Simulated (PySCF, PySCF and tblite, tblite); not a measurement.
# C8H5NO: conformers and averaged spectra

Which conformers does C8H5NO (`N#CC(=O)c1ccccc1`) populate, and what do their averaged NMR parameters look like?

Programs: PySCF 2.14.0 with density-fitted response routines of our own, and tblite 0.8.0. All values are computed, except where a source is named. Atoms count from 0 throughout.

### Step 1. The molecule as given

15 atoms, charge 0, multiplicity 1; geometry from: MMFF94s geometry.

Bonds of the start (Å): C1–C2 1.45, C2–C4 1.50, C2–O3 1.21, C4–C5 1.41, C4–C9 1.40, C5–C6 1.39, C5–H10 1.09, C6–C7 1.40, C6–H11 1.08, C7–C8 1.39, C7–H12 1.10, C8–C9 1.39, C8–H13 1.09, C9–H14 1.09, N0–C1 1.17.

### Step 2. GFN2-xTB relaxation, conformer 1

What the job is given:

```
{"job": {"xc": "GFN2-xTB", "basis": "xTB", "kind": "relax"}, "charge": 0, "multiplicity": 1}
N      3.788300    -0.753500    -1.004100
C      2.969700    -0.573100    -0.191500
C      1.945100    -0.359600     0.809300
O      2.201800    -0.374000     1.993900
C      0.550600    -0.101400     0.327400
C      0.216300    -0.066200    -1.045700
C     -1.096000     0.183100    -1.442200
C     -2.082500     0.396700    -0.477900
C     -1.764000     0.356500     0.874600
C     -0.458500     0.113800     1.279000
H      0.961000    -0.227300    -1.823400
H     -1.354700     0.202900    -2.494400
H     -3.118200     0.584000    -0.784200
H     -2.538800     0.524300     1.616900
H     -0.224500     0.101700     2.340400
```

Started as:

```sh
> OMP_NUM_THREADS=1 python ens_run.py task.json out
```

One launch serves the whole session.

Output:

```text
step      E/eV     max force
  0    -723.25715    2.721
  1    -723.08064    9.271
  2    -723.31421    0.582
  3    -723.32374    0.324
  4    -723.34056    0.501
  5    -723.34344    0.235
  6    -723.34661    0.230
  7    -723.34827    0.259
  8    -723.34961    0.135
  9    -723.35016    0.075
 10    -723.35050    0.093
 11    -723.35084    0.073
 12    -723.35116    0.050
 13    -723.35145    0.051
 14    -723.35172    0.068
 15    -723.35203    0.058
 16    -723.35243    0.067
 17    -723.35293    0.076
 18    -723.35343    0.077
 19    -723.35384    0.078
 20    -723.35417    0.052
 21    -723.35443    0.047
 22    -723.35459    0.034
 23    -723.35459    0.034
 24    -723.35461    0.086
 25    -723.35467    0.014
 26    -723.35468    0.012
 27    -723.35470    0.010
 28    -723.35472    0.010
 29    -723.35472    0.008
 30    -723.35473    0.006
 31    -723.35473    0.005
 32    -723.35474    0.005
 33    -723.35474    0.005
 34    -723.35474    0.005
 35    -723.35475    0.005
 36    -723.35475    0.004
```

The energy fell by 0.098 eV, and the atoms moved 0.05 Å (root mean square).

### Step 3. DFT optimisation, start 1: PBE0-D3(BJ)/def2-SVP

What the job is given:

```
{"job": {"kind": "geom", "xc": "PBE0", "basis": "def2-SVP", "d3": "d3bj", "grid": 1, "maxiter": 40}, "charge": 0, "multiplicity": 1}
N      3.693327    -0.735294    -1.035396
C      2.892357    -0.562340    -0.236104
C      1.907636    -0.348222     0.818167
O      2.236340    -0.384091     1.983570
C      0.538049    -0.095448     0.337155
C      0.079781    -0.602258    -0.880431
C     -1.213587    -0.337751    -1.288779
C     -2.054000     0.427646    -0.493803
C     -1.603376     0.933365     0.717005
C     -0.313436     0.674378     1.133200
H      0.735043    -1.197901    -1.499455
H     -1.569500    -0.728676    -2.229925
H     -3.063466     0.630514    -0.819408
H     -2.260338     1.528499     1.333074
H      0.060906     1.056542     2.071370
```

Output:

```text
step      E/eV     max force
  0    -11891.14013   1.7441
  1    -11891.21189   0.7087
  2    -11891.23507   0.6219
  3    -11891.22817   1.6398
  4    -11891.24488   0.2546
  5    -11891.25439   0.3111
  6    -11891.26038   0.5449
  7    -11891.26480   0.3864
  8    -11891.26656   0.4974
  9    -11891.26784   0.2826
 10    -11891.26862   0.2614
 11    -11891.26873   0.1680
 12    -11891.26907   0.0777
 13    -11891.26933   0.0607
 14    -11891.26950   0.0627
 15    -11891.26955   0.0129
```

Run time: 2.8 min. Hardware: 1 thread of Arm Neoverse V2, shared host; peak memory 0.66 GiB.

Gain 0.129 eV; displacement 0.29 Å root mean square.

### Step 4. Shieldings, conformer 1: PBE0/pcSseg-1 in chloroform

What the job is given:

```
{"job": {"xc": "PBE0", "basis": "pcSseg-1", "solvent": "chloroform", "kind": "nmr", "pop": true}, "charge": 0, "multiplicity": 1}
N      3.616384    -1.367753    -0.893709
C      2.869577    -0.844956    -0.180274
C      1.951156    -0.171535     0.767006
O      2.375225     0.189732     1.837583
C      0.558044     0.004709     0.308255
C      0.133801    -0.436180    -0.951490
C     -1.188809    -0.246283    -1.340397
C     -2.084359     0.381165    -0.474686
C     -1.663084     0.821351     0.783203
C     -0.344866     0.634911     1.176160
H      0.841595    -0.927152    -1.624637
H     -1.522685    -0.588383    -2.322145
H     -3.122315     0.529714    -0.782169
H     -2.369920     1.311957     1.455938
H      0.015991     0.967667     2.151603
```

Output:

```text
coarse grid: 13936 points
cycle   1  E = -437.0406718751  dE =  1.806e+00  |g| = 8.460e-01  |ddm| = 4.062e+00
cycle   2  E = -436.5190312010  dE =  5.216e-01  |g| = 1.849e+00  |ddm| = 2.764e+00
cycle   3  E = -437.1839441035  dE = -6.649e-01  |g| = 1.254e-01  |ddm| = 2.081e+00
cycle   4  E = -437.1867018644  dE = -2.758e-03  |g| = 7.671e-02  |ddm| = 1.838e-01
cycle   5  E = -437.1879549613  dE = -1.253e-03  |g| = 2.562e-02  |ddm| = 7.748e-02
cycle   6  E = -437.1880778278  dE = -1.229e-04  |g| = 8.692e-03  |ddm| = 2.650e-02
cycle   7  E = -437.1880936485  dE = -1.582e-05  |g| = 2.486e-03  |ddm| = 8.450e-03
cycle   8  E = -437.1880948590  dE = -1.210e-06  |g| = 8.324e-04  |ddm| = 3.067e-03
final grid: 138728 points
cycle   9  E = -437.2569835609  dE = -1.668e-05  |g| = 1.157e-02  |ddm| = 5.061e-02
cycle  10  E = -437.2569155268  dE =  6.803e-05  |g| = 2.220e-02  |ddm| = 3.373e-02
cycle  11  E = -437.2570110862  dE = -9.556e-05  |g| = 2.006e-03  |ddm| = 2.304e-02
cycle  12  E = -437.2570119709  dE = -8.847e-07  |g| = 3.310e-04  |ddm| = 2.041e-03
cycle  13  E = -437.2570119957  dE = -2.482e-08  |g| = 1.379e-04  |ddm| = 4.465e-04
cycle  14  E = -437.2570120004  dE = -4.652e-09  |g| = 5.011e-05  |ddm| = 1.635e-04
cycle  15  E = -437.2570120009  dE = -5.040e-10  |g| = 2.149e-05  |ddm| = 5.406e-05
converged SCF energy = -437.2570120009

GIAO shielding tensors (ppm)
atom      isotropic    diamagn.    paramagn.     s11        s22        s33       span
  0 N      -38.663     338.902    -377.565   -193.710   -185.771    263.491    457.201
  1 C       65.562     261.821    -196.259    -52.949    -39.013    288.648    341.597
  2 C       11.638     243.382    -231.744    -92.968     52.267     75.615    168.584
  3 O     -287.675     397.030    -684.705   -837.027   -404.061    378.063   1215.090
  4 C       46.349     263.265    -216.915    -38.664     13.953    163.760    202.424
  5 C       44.291     251.582    -207.291    -56.365     13.785    175.453    231.818
  6 C       48.883     253.372    -204.489    -60.773     29.720    177.703    238.476
  7 C       39.267     253.964    -214.697    -74.673     17.000    175.475    250.149
  8 C       49.038     253.989    -204.951    -59.857     29.088    177.883    237.740
  9 C       49.349     249.733    -200.384    -58.639     20.413    186.271    244.910
 10 H       22.757      33.072     -10.315     19.161     22.065     27.045      7.884
 11 H       23.272      29.864      -6.592     19.849     23.596     26.371      6.522
 12 H       23.118      29.118      -6.000     19.985     23.136     26.233      6.248
 13 H       23.320      29.309      -5.989     19.731     23.933     26.296      6.565
 14 H       22.702      31.462      -8.761     18.414     22.912     26.779      8.365
```

Run time: 22 s. Hardware: 1 thread of Arm Neoverse V2, shared host; peak memory 1.1 GiB.

This run: HOMO -7.96 eV, LUMO -2.92 eV; dipole 6.04 D.

### Step 5. Single-point energy, conformer 1: PBE0/def2-SVPD in chloroform

Changed since step 4:

```diff
@@ -1,2 +1,2 @@
-{"job": {"xc": "PBE0", "basis": "pcSseg-1", "solvent": "chloroform", "kind": "nmr", "pop": true}, "charge": 0, "multiplicity": 1}
+{"job": {"xc": "PBE0", "basis": "def2-SVPD", "solvent": "chloroform", "kind": "sp"}, "charge": 0, "multiplicity": 1}
 N      3.616384    -1.367753    -0.893709
```

Output:

```text
coarse grid: 13936 points
cycle   1  E = -436.7959770991  dE =  1.719e+00  |g| = 8.166e-01  |ddm| = 1.647e+01
cycle   2  E = -436.2817736854  dE =  5.142e-01  |g| = 1.808e+00  |ddm| = 7.031e+00
cycle   3  E = -436.9348707443  dE = -6.531e-01  |g| = 1.194e-01  |ddm| = 5.173e+00
cycle   4  E = -436.9374018445  dE = -2.531e-03  |g| = 7.447e-02  |ddm| = 7.687e-01
cycle   5  E = -436.9386656387  dE = -1.264e-03  |g| = 2.097e-02  |ddm| = 2.742e-01
cycle   6  E = -436.9387485325  dE = -8.289e-05  |g| = 8.380e-03  |ddm| = 5.912e-02
cycle   7  E = -436.9387637146  dE = -1.518e-05  |g| = 2.305e-03  |ddm| = 2.140e-02
cycle   8  E = -436.9387648057  dE = -1.091e-06  |g| = 7.635e-04  |ddm| = 6.436e-03
final grid: 138728 points
cycle   9  E = -437.0065490203  dE = -1.849e-05  |g| = 1.075e-02  |ddm| = 2.653e-01
cycle  10  E = -437.0064859721  dE =  6.305e-05  |g| = 2.073e-02  |ddm| = 9.694e-02
cycle  11  E = -437.0065741196  dE = -8.815e-05  |g| = 1.862e-03  |ddm| = 4.756e-02
cycle  12  E = -437.0065749310  dE = -8.114e-07  |g| = 3.093e-04  |ddm| = 9.593e-03
cycle  13  E = -437.0065749538  dE = -2.281e-08  |g| = 1.180e-04  |ddm| = 1.615e-03
cycle  14  E = -437.0065749572  dE = -3.408e-09  |g| = 3.977e-05  |ddm| = 5.471e-04
cycle  15  E = -437.0065749576  dE = -3.687e-10  |g| = 1.347e-05  |ddm| = 1.445e-04
converged SCF energy = -437.0065749576
```

Run time: 16 s. Hardware: 1 thread of Arm Neoverse V2, shared host; peak memory 0.99 GiB.

In short: HOMO -7.95 eV, LUMO -2.99 eV; dipole 6.23 D.

### Step 6. Couplings, conformer 1: B3LYP/pcSseg-1+pcJ-1

Changed since step 5:

```diff
@@ -1,2 +1,2 @@
-{"job": {"xc": "PBE0", "basis": "def2-SVPD", "solvent": "chloroform", "kind": "sp"}, "charge": 0, "multiplicity": 1}
+{"job": {"xc": "B3LYP", "basis": {"default": "pcSseg-1", "H": "pcJ-1"}, "nuclei": ["H", "F", "P", "Si", "B"], "kind": "j"}, "charge": 0, "multiplicity": 1}
 N      3.616384    -1.367753    -0.893709
```

Output:

```text
coarse grid: 13936 points
cycle   1  E = -437.5065962823  dE =  1.744e+00  |g| = 9.399e-01  |ddm| = 3.993e+00
cycle   2  E = -436.6660090894  dE =  8.406e-01  |g| = 2.266e+00  |ddm| = 3.787e+00
cycle   3  E = -437.6783466691  dE = -1.012e+00  |g| = 1.836e-01  |ddm| = 3.013e+00
cycle   4  E = -437.6845340731  dE = -6.187e-03  |g| = 1.082e-01  |ddm| = 2.760e-01
cycle   5  E = -437.6872399568  dE = -2.706e-03  |g| = 2.858e-02  |ddm| = 1.189e-01
cycle   6  E = -437.6874069970  dE = -1.670e-04  |g| = 1.250e-02  |ddm| = 3.244e-02
cycle   7  E = -437.6874397467  dE = -3.275e-05  |g| = 4.814e-03  |ddm| = 1.342e-02
cycle   8  E = -437.6874441017  dE = -4.355e-06  |g| = 1.824e-03  |ddm| = 5.514e-03
final grid: 138728 points
cycle   9  E = -437.7772815588  dE = -2.915e-05  |g| = 6.894e-03  |ddm| = 3.428e-02
cycle  10  E = -437.7772542784  dE =  2.728e-05  |g| = 1.321e-02  |ddm| = 1.795e-02
cycle  11  E = -437.7772920132  dE = -3.773e-05  |g| = 2.467e-03  |ddm| = 1.338e-02
cycle  12  E = -437.7772931868  dE = -1.174e-06  |g| = 5.417e-04  |ddm| = 2.202e-03
cycle  13  E = -437.7772932522  dE = -6.539e-08  |g| = 2.410e-04  |ddm| = 6.911e-04
cycle  14  E = -437.7772932640  dE = -1.177e-08  |g| = 9.068e-05  |ddm| = 2.330e-04
cycle  15  E = -437.7772932654  dE = -1.485e-09  |g| = 3.513e-05  |ddm| = 1.025e-04
cycle  16  E = -437.7772932657  dE = -2.924e-10  |g| = 6.939e-06  |ddm| = 4.025e-05
converged SCF energy = -437.7772932657

Indirect spin-spin couplings (Hz)
  i      j    bonds     total        FC       PSO       DSO        SD
 10 H   11 H    3      8.837     9.014     0.039    -0.216         -
 10 H   12 H    4      0.751     1.047     1.430    -1.725         -
 10 H   13 H    5      0.394     0.700     1.441    -1.747         -
 10 H   14 H    4      1.528     1.842     1.494    -1.808         -
 11 H   12 H    3      8.389     8.614     0.186    -0.411         -
 11 H   13 H    4      0.729     1.047     1.489    -1.807         -
 11 H   14 H    5      0.422     0.730     1.456    -1.764         -
 12 H   13 H    3      8.252     8.466     0.195    -0.409         -
 12 H   14 H    4      0.889     1.191     1.450    -1.752         -
 13 H   14 H    3      8.979     9.174     0.130    -0.324         -
```

It took 25 s on 1 thread of Arm Neoverse V2, shared host; peak memory 1 GiB.

This run: HOMO -7.96 eV, LUMO -3.11 eV; dipole 5.09 D.

### Step 7. Boltzmann average: properties at PBE0/pcSseg-1 in chloroform

What the job is given:

```
{"job": {"study": "conf", "smiles": "N#CC(=O)c1ccccc1", "search": {"seed": 9492, "n_embed": 90, "ff_keep": 14, "window": 3.0, "nmax": 8, "temps": [200, 250, 298.15, 350, 400], "t_ref": 298.15, "order": 0.0005, "geom": true}, "level": {"nmr": {"xc": "PBE0", "basis": "pcSseg-1", "solvent": "chloroform"}, "sp": {"xc": "PBE0", "basis": "def2-SVPD", "solvent": "chloroform"}, "j": {"xc": "B3LYP", "basis": {"default": "pcSseg-1", "H": "pcJ-1"}, "nuclei": ["H", "F", "P", "Si", "B"], "top": 4}}, "kind": "conf"}, "charge": 0, "multiplicity": 1}
N      3.616384    -1.367753    -0.893709
C      2.869577    -0.844956    -0.180274
C      1.951156    -0.171535     0.767006
O      2.375225     0.189732     1.837583
C      0.558044     0.004709     0.308255
C      0.133801    -0.436180    -0.951490
C     -1.188809    -0.246283    -1.340397
C     -2.084359     0.381165    -0.474686
C     -1.663084     0.821351     0.783203
C     -0.344866     0.634911     1.176160
H      0.841595    -0.927152    -1.624637
H     -1.522685    -0.588383    -2.322145
H     -3.122315     0.529714    -0.782169
H     -2.369920     1.311957     1.455938
H      0.015991     0.967667     2.151603
```

Output:

```text
conformer  sym    E(xTB)   E(DFT)   G(298.15 K)  weight  dipole/D
    1     Cs      0.000    0.000    0.000   1.0000    6.235

mean shielding (ppm) by class
class atoms           200 K      250 K   298.15 K      350 K      400 K
  0 N  0            -38.663    -38.663    -38.663    -38.663    -38.663
  1 C  1             65.562     65.562     65.562     65.562     65.562
  2 C  2             11.638     11.638     11.638     11.638     11.638
  3 O  3           -287.675   -287.675   -287.675   -287.675   -287.675
  4 C  4             46.349     46.349     46.349     46.349     46.349
  5 C  5,9            46.82      46.82      46.82      46.82      46.82
  6 C  6,8           48.961     48.961     48.961     48.961     48.961
  7 C  7             39.267     39.267     39.267     39.267     39.267
  8 H  10,14         22.729     22.729     22.729     22.729     22.729
  9 H  11,13         23.296     23.296     23.296     23.296     23.296
 10 H  12            23.118     23.118     23.118     23.118     23.118
```

It took 64 s on 1 thread of Arm Neoverse V2, shared host. This counts the runs that the step sums up.

The search (ETKDG and KDG, MMFF94s, GFN2-xTB) embedded 90 structures, kept 1 distinct ones after the force field and 1 after xTB; 1 was carried on (window 3.0 kcal/mol at the search's own energies). Energies: PBE0/def2-SVPD in chloroform with D3(BJ).

Conformer by conformer (298 K):

```
no.  group  mirror pair  ΔE xTB  ΔE DFT    ΔG  weight (%)  μ (D)  O3–C2–C4–C5 (°)     A, B, C (GHz)
  1     Cs           no    0.00    0.00  0.00       100.0   6.24              180  2.95, 0.97, 0.73
```

Energies in kcal/mol. ΔG holds xTB vibrations and rotation, symmetry numbers and mirror pairs.

Shifts against references run at the same level (¹³C TMS 185.2, ¹H TMS 31.25, ¹⁷O H2O 341.0, ¹⁵N NH3 267.8 ppm of shielding), by class of atoms, at 298 K:

```
   atoms                   environment  average
      C2  acyl cyanide carbonyl carbon    173.5
      C7                   aromatic CH    145.9
      C4   substituted aromatic carbon    138.8
  C5, C9                   aromatic CH    138.3
  C6, C8                   aromatic CH    136.2
      C1                nitrile carbon    119.6
H10, H14    hydrogen on an aromatic CH     8.52
     H12    hydrogen on an aromatic CH     8.13
H11, H13    hydrogen on an aromatic CH     7.95
      N0              nitrile nitrogen    306.5
      O3                 ketone oxygen    628.6
```

Couplings (Hz, B3LYP/pcSseg-1+pcJ-1; one pair named for each class), from conformers that hold 100 % of the weight:

```
   pair  bonds  average
H10–H11      3      8.9
H11–H12      3      8.3
H10–H14      4      1.5
H10–H12      4      0.8
H11–H13      4      0.7
```

Effective distances for nuclear Overhauser effects, ⟨r⁻⁶⟩^(−1/6) over all pairs of two classes (Å): H11···H12 2.49; H10···H11 2.80.

### Step 8. Outcome

| quantity | value |
| --- | --- |
| conformers | 1; the first in weight is no. 1 (Cs), 100 % at 298 K |
| root-mean-square dipole | 6.24 D |
| averaged ¹³C shifts (PBE0/pcSseg-1 in chloroform) | 173.5, 145.9, 138.8, 138.3, 136.2, 119.6 ppm |
| averaged ¹H shifts (PBE0/pcSseg-1 in chloroform) | 8.52, 8.13, 7.95 ppm |

**Reading.** The search found one conformer in the window, so the averages are its own values.
